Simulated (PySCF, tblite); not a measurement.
# C₂H₇BO: changes of charge, part 3 of 3

tblite 0.8.0 and PySCF 2.14.0. Atoms count from 0. The steps go on from the part before.

### 19 Single point (C2H7BO− (doublet)): TPSSh-D3(BJ)/ma-def2-SVP

Geometry: PBE0-D3(BJ)/ma-def2-SVP, that of another charge or spin state.

What the job is given:

```
{"job": {"kind": "sp", "xc": "TPSSh", "basis": "ma-def2-SVP", "d3": "d3bj", "grid": 3}, "charge": -1, "multiplicity": 2}
B      0.959521     1.477769    -0.924092
H      2.053834     1.114137    -0.538511
H      0.815177     2.294187    -1.803756
O     -0.150001     0.969162    -0.370243
C     -0.131557    -0.005471     0.656257
C     -0.813896    -1.272688     0.196876
H      0.911289    -0.203349     0.961896
H     -0.661138     0.423822     1.522767
H     -0.846405    -2.005861     1.017445
H     -1.846307    -1.066585    -0.122752
H     -0.276182    -1.727280    -0.649092
```

Output:

```text
final grid: 125024 points
cycle   1  E = -180.2270452688  dE =  1.136e-01  |g| = 4.392e-01  |ddm| = 7.165e+01
cycle   2  E = -179.9991264670  dE =  2.279e-01  |g| = 7.817e-01  |ddm| = 7.165e+01
cycle   3  E = -180.3631188341  dE = -3.640e-01  |g| = 1.281e-01  |ddm| = 1.228e+00
cycle   4  E = -180.3815951860  dE = -1.848e-02  |g| = 5.988e-02  |ddm| = 4.255e+00
cycle   5  E = -180.3837539456  dE = -2.159e-03  |g| = 1.397e-02  |ddm| = 2.225e+00
cycle   6  E = -180.3839926380  dE = -2.387e-04  |g| = 1.061e-02  |ddm| = 1.510e+00
cycle   7  E = -180.3840674175  dE = -7.478e-05  |g| = 6.394e-03  |ddm| = 7.661e-01
cycle   8  E = -180.3840996342  dE = -3.222e-05  |g| = 2.963e-03  |ddm| = 3.033e-01
cycle   9  E = -180.3841095194  dE = -9.885e-06  |g| = 5.139e-04  |ddm| = 2.265e-01
cycle  10  E = -180.3841100858  dE = -5.663e-07  |g| = 2.836e-04  |ddm| = 1.239e-01
cycle  11  E = -180.3841102587  dE = -1.729e-07  |g| = 1.183e-04  |ddm| = 5.519e-02
cycle  12  E = -180.3841103320  dE = -7.332e-08  |g| = 6.733e-05  |ddm| = 6.814e-02
cycle  13  E = -180.3841103444  dE = -1.236e-08  |g| = 3.658e-05  |ddm| = 2.377e-02
cycle  14  E = -180.3841103481  dE = -3.746e-09  |g| = 1.610e-05  |ddm| = 1.605e-02
converged SCF energy = -180.3841103481
```

Wall time 21 s (1 thread of Arm Neoverse V1, shared host); peak memory 0.52 GiB.

### 20 Single point (C₂H₇BO): TPSSh-D3(BJ)/ma-def2-SVP

Geometry: PBE0-D3(BJ)/ma-def2-SVP, that of another charge or spin state.

What the job is given:

```
{"job": {"kind": "sp", "xc": "TPSSh", "basis": "ma-def2-SVP", "d3": "d3bj", "grid": 3}, "charge": 0, "multiplicity": 1}
B      0.926390     1.373861    -0.922711
H      1.761160     0.484926    -1.020673
H      0.918995     2.363371    -1.631402
O     -0.219987     1.159732    -0.133746
C     -0.241677     0.106981     0.767942
C     -0.650347    -1.208574     0.128038
H      0.752953    -0.007235     1.254035
H     -0.960061     0.359402     1.575838
H     -0.680015    -2.019234     0.876654
H     -1.647066    -1.122714    -0.335583
H      0.065399    -1.484147    -0.661930
```

Output:

```text
coarse grid: 38024 points
cycle   1  E = -180.3461856874  dE =  7.888e-02  |g| = 5.744e-01  |ddm| = 3.149e+00
cycle   2  E = -180.1138936412  dE =  2.323e-01  |g| = 1.199e+00  |ddm| = 1.561e+00
cycle   3  E = -180.4103284577  dE = -2.964e-01  |g| = 1.299e-01  |ddm| = 1.128e+00
cycle   4  E = -180.4139901283  dE = -3.662e-03  |g| = 4.268e-02  |ddm| = 1.544e-01
cycle   5  E = -180.4144395547  dE = -4.494e-04  |g| = 7.847e-03  |ddm| = 4.866e-02
cycle   6  E = -180.4144560512  dE = -1.650e-05  |g| = 1.764e-03  |ddm| = 1.293e-02
cycle   7  E = -180.4144568524  dE = -8.011e-07  |g| = 3.857e-04  |ddm| = 2.436e-03
final grid: 125024 points
cycle   8  E = -180.4144519732  dE = -6.381e-08  |g| = 3.925e-04  |ddm| = 4.356e-03
cycle   9  E = -180.4144519487  dE =  2.447e-08  |g| = 5.018e-04  |ddm| = 9.097e-04
cycle  10  E = -180.4144520123  dE = -6.352e-08  |g| = 2.418e-05  |ddm| = 4.952e-04
cycle  11  E = -180.4144520124  dE = -9.044e-11  |g| = 1.513e-05  |ddm| = 3.489e-05
converged SCF energy = -180.4144520124
```

Run time: 6.2 s. Hardware: 1 thread of Arm Neoverse V1, shared host; peak memory 0.51 GiB.

### 21 Single point (C₂H₇BO− (doublet), [BH2-]OCC): TPSSh-D3(BJ)/ma-def2-SVP

Geometry: PBE0-D3(BJ)/ma-def2-SVP.

The job, as its differences from that of step 20:

```diff
@@ -1,2 +1,2 @@
-{"job": {"kind": "sp", "xc": "TPSSh", "basis": "ma-def2-SVP", "d3": "d3bj", "grid": 3}, "charge": 0, "multiplicity": 1}
+{"job": {"kind": "sp", "xc": "TPSSh", "basis": "ma-def2-SVP", "d3": "d3bj", "grid": 3}, "charge": -1, "multiplicity": 2}
 B      0.926390     1.373861    -0.922711
```

Output:

```text
final grid: 125024 points
cycle   1  E = -180.2141313601  dE =  1.295e-01  |g| = 4.378e-01  |ddm| = 7.381e+01
cycle   2  E = -180.0178076799  dE =  1.963e-01  |g| = 7.509e-01  |ddm| = 7.388e+01
cycle   3  E = -180.3669977254  dE = -3.492e-01  |g| = 1.350e-01  |ddm| = 1.233e+00
cycle   4  E = -180.3848380636  dE = -1.784e-02  |g| = 6.689e-02  |ddm| = 9.886e-01
cycle   5  E = -180.3871548700  dE = -2.317e-03  |g| = 1.363e-02  |ddm| = 5.110e-01
cycle   6  E = -180.3873791717  dE = -2.243e-04  |g| = 7.319e-03  |ddm| = 4.827e-01
cycle   7  E = -180.3874150539  dE = -3.588e-05  |g| = 4.108e-03  |ddm| = 2.003e-01
cycle   8  E = -180.3874287470  dE = -1.369e-05  |g| = 1.980e-03  |ddm| = 1.374e-01
cycle   9  E = -180.3874335523  dE = -4.805e-06  |g| = 5.852e-04  |ddm| = 9.382e-02
cycle  10  E = -180.3874344655  dE = -9.132e-07  |g| = 1.771e-04  |ddm| = 6.202e-02
cycle  11  E = -180.3874346334  dE = -1.679e-07  |g| = 9.036e-05  |ddm| = 2.653e-02
cycle  12  E = -180.3874346959  dE = -6.253e-08  |g| = 5.161e-05  |ddm| = 1.860e-02
cycle  13  E = -180.3874347169  dE = -2.096e-08  |g| = 2.930e-05  |ddm| = 1.214e-02
cycle  14  E = -180.3874347223  dE = -5.379e-09  |g| = 8.303e-06  |ddm| = 7.658e-03
converged SCF energy = -180.3874347223
```

It took 21 s on 1 thread of Arm Neoverse V1, shared host; peak memory 0.51 GiB.

### 22 Single point (C2H7BO): TPSSh-D3(BJ)/ma-def2-SVP in acetonitrile

Geometry: PBE0-D3(BJ)/ma-def2-SVP.

What the job is given:

```
{"job": {"kind": "sp", "xc": "TPSSh", "basis": "ma-def2-SVP", "d3": "d3bj", "grid": 3, "solvent": "acetonitrile"}, "charge": 0, "multiplicity": 1}
B      0.959521     1.477769    -0.924092
H      2.053834     1.114137    -0.538511
H      0.815177     2.294187    -1.803756
O     -0.150001     0.969162    -0.370243
C     -0.131557    -0.005471     0.656257
C     -0.813896    -1.272688     0.196876
H      0.911289    -0.203349     0.961896
H     -0.661138     0.423822     1.522767
H     -0.846405    -2.005861     1.017445
H     -1.846307    -1.066585    -0.122752
H     -0.276182    -1.727280    -0.649092
```

Output:

```text
final grid: 125024 points
cycle   1  E = -180.4246355676  dE = -3.535e-04  |g| = 1.324e-02  |ddm| = 1.711e-01
cycle   2  E = -180.4245783057  dE =  5.726e-05  |g| = 2.284e-02  |ddm| = 3.481e-02
cycle   3  E = -180.4246770721  dE = -9.877e-05  |g| = 2.229e-03  |ddm| = 1.706e-02
cycle   4  E = -180.4246781911  dE = -1.119e-06  |g| = 5.021e-04  |ddm| = 3.191e-03
cycle   5  E = -180.4246782485  dE = -5.742e-08  |g| = 1.925e-04  |ddm| = 6.936e-04
cycle   6  E = -180.4246782573  dE = -8.858e-09  |g| = 3.306e-05  |ddm| = 2.506e-04
converged SCF energy = -180.4246782573
```

Run time: 6.1 s. Hardware: 1 thread of Arm Neoverse V1, shared host; peak memory 0.58 GiB.

### 23 Single point (C2H7BO− (doublet), [BH2-]OCC): TPSSh-D3(BJ)/ma-def2-SVP in acetonitrile

Geometry: PBE0-D3(BJ)/ma-def2-SVP.

What the job is given:

```
{"job": {"kind": "sp", "xc": "TPSSh", "basis": "ma-def2-SVP", "d3": "d3bj", "grid": 3, "solvent": "acetonitrile"}, "charge": -1, "multiplicity": 2}
B      0.926390     1.373861    -0.922711
H      1.761160     0.484926    -1.020673
H      0.918995     2.363371    -1.631402
O     -0.219987     1.159732    -0.133746
C     -0.241677     0.106981     0.767942
C     -0.650347    -1.208574     0.128038
H      0.752953    -0.007235     1.254035
H     -0.960061     0.359402     1.575838
H     -0.680015    -2.019234     0.876654
H     -1.647066    -1.122714    -0.335583
H      0.065399    -1.484147    -0.661930
```

Output:

```text
final grid: 125024 points
cycle   1  E = -180.4712514767  dE = -6.585e-03  |g| = 6.234e-02  |ddm| = 2.187e+00
cycle   2  E = -180.4695140121  dE =  1.737e-03  |g| = 8.652e-02  |ddm| = 3.906e-01
cycle   3  E = -180.4740583771  dE = -4.544e-03  |g| = 1.696e-02  |ddm| = 2.010e-01
cycle   4  E = -180.4741748774  dE = -1.165e-04  |g| = 4.434e-03  |ddm| = 4.554e-02
cycle   5  E = -180.4741949149  dE = -2.004e-05  |g| = 1.270e-03  |ddm| = 4.653e-02
cycle   6  E = -180.4741968704  dE = -1.956e-06  |g| = 4.160e-04  |ddm| = 1.215e-02
cycle   7  E = -180.4741970802  dE = -2.097e-07  |g| = 2.225e-04  |ddm| = 5.881e-03
cycle   8  E = -180.4741971545  dE = -7.430e-08  |g| = 4.704e-05  |ddm| = 5.035e-03
cycle   9  E = -180.4741971686  dE = -1.408e-08  |g| = 1.997e-05  |ddm| = 3.207e-03
cycle  10  E = -180.4741971715  dE = -2.973e-09  |g| = 8.960e-06  |ddm| = 1.471e-03
converged SCF energy = -180.4741971715
```

It took 16 s on 1 thread of Arm Neoverse V1, shared host; peak memory 0.57 GiB.

### 24 Changes of charge: TPSSh-D3(BJ)/ma-def2-SVP

This step combines the energies above: geometries from PBE0-D3(BJ)/ma-def2-SVP, zero-point and thermal terms from GFN2-xTB.

What the job is given:

```
{"job": {"kind": "rx", "dirs": [-1], "deep": 3, "geom": {"xc": "PBE0", "basis": "ma-def2-SVP", "d3": "d3bj", "grid": 1}, "level": {"xc": "TPSSh", "basis": "ma-def2-SVP", "d3": "d3bj", "grid": 3, "solvents": ["acetonitrile"]}}, "charge": 0, "multiplicity": 1}
B      0.959521     1.477769    -0.924092
H      2.053834     1.114137    -0.538511
H      0.815177     2.294187    -1.803756
O     -0.150001     0.969162    -0.370243
C     -0.131557    -0.005471     0.656257
C     -0.813896    -1.272688     0.196876
H      0.911289    -0.203349     0.961896
H     -0.661138     0.423822     1.522767
H     -0.846405    -2.005861     1.017445
H     -1.846307    -1.066585    -0.122752
H     -0.276182    -1.727280    -0.649092
```

Output (the driver's rows laid out field by field):

```text
ionisation and electron attachment, TPSSh-D3(BJ)/ma-def2-SVP // PBE0-D3(BJ)/ma-def2-SVP

row 1
  change                  reduction
  charge                  -1
  multiplicity            2
  vertical_ev             -1.0135
  vertical_s2             0.751
  formula                 C2H7BO
  smiles                  [BH2-]OCC
  kept                    yes
  pieces                  1
  point_group             C1
  adiabatic_electronic_ev -0.9231
  adiabatic_ev            -0.7297
  free_energy_ev          -0.6978
  s2                      0.752
  bonds_moved             0 3 1.34 1.408; 3 4 1.416 1.386; 4 6 1.105 1.113; 0 2 1.209 1.217
  spin_on                 0 B 0.869; 3 O 0.09
  charge_moved            0 B -0.681; 3 O -0.118
  vertical_back_ev        -0.7352
  relaxation_parent_ev    0.1879
  relaxation_ion_ev       0.0905
  reorganisation_ev       0.2784
  solution                solvent acetonitrile, absolute_potential_v 1.5727, solvation_parent_kj -8.72, solvation_ion_kj -227.79
```

Wall time 76 s (1 thread of Arm Neoverse V1, shared host); peak memory 0.57 GiB.

Energy taken up on oxidation, or given off on reduction (eV; adiabatic with zero-point energy):

```
                    change    product  vertical  adiabatic  free energy  reorganisation  ⟨S²⟩
reduction (multiplicity 2)  [BH2-]OCC     -1.01      -0.73        -0.70            0.28  0.75
```

On reduction to multiplicity 2 charge changes most on B0 (-0.68 e), O3 (-0.12 e); the spin sits on B0 (0.87), O3 (0.09); the bond B0–O3 goes from 1.340 to 1.408 Å; the absolute potential is 1.57 V in acetonitrile.

### 25 Outcome

The summary covers parts 1 to 3.

| quantity | value |
| --- | --- |
| strongest single infrared mode (GFN2-xTB) | 2518 cm⁻¹, 182 km/mol |
| zero-point energy (GFN2-xTB) | 56.4 kcal/mol |
| point group | C1 |
| rotational constants (main isotopes) | 23.59, 4.54, 4.42 GHz |
| electron affinity (PBE0-D3(BJ)/ma-def2-SVP) | vertical -0.95 eV, adiabatic -0.66 eV (unbound: the value hangs on the basis) |
| electron affinity (TPSSh-D3(BJ)/ma-def2-SVP) | vertical -1.01 eV, adiabatic -0.73 eV (unbound: the value hangs on the basis) |

What this shows: No mode is imaginary among the 27: a minimum at this level. The strongest single mode, at 2518 cm⁻¹, moves mainly H1. Unscaled tight-binding wavenumbers are off by several per cent, some by more. Its intensities can rank the bands wrongly. Relaxing lowered the energy by 0.065 eV in 7 steps; the close pair that moved most is B0–H2, from 1.172 to 1.209 Å (PBE0/ma-def2-SVP). No frequency check was run at this level, so the end point may be a saddle. At PBE0-D3(BJ)/ma-def2-SVP, relaxation with the zero-point term after reduction moves the energy given off from -0.95 eV (vertical) to -0.66 eV (adiabatic, with zero-point energy).
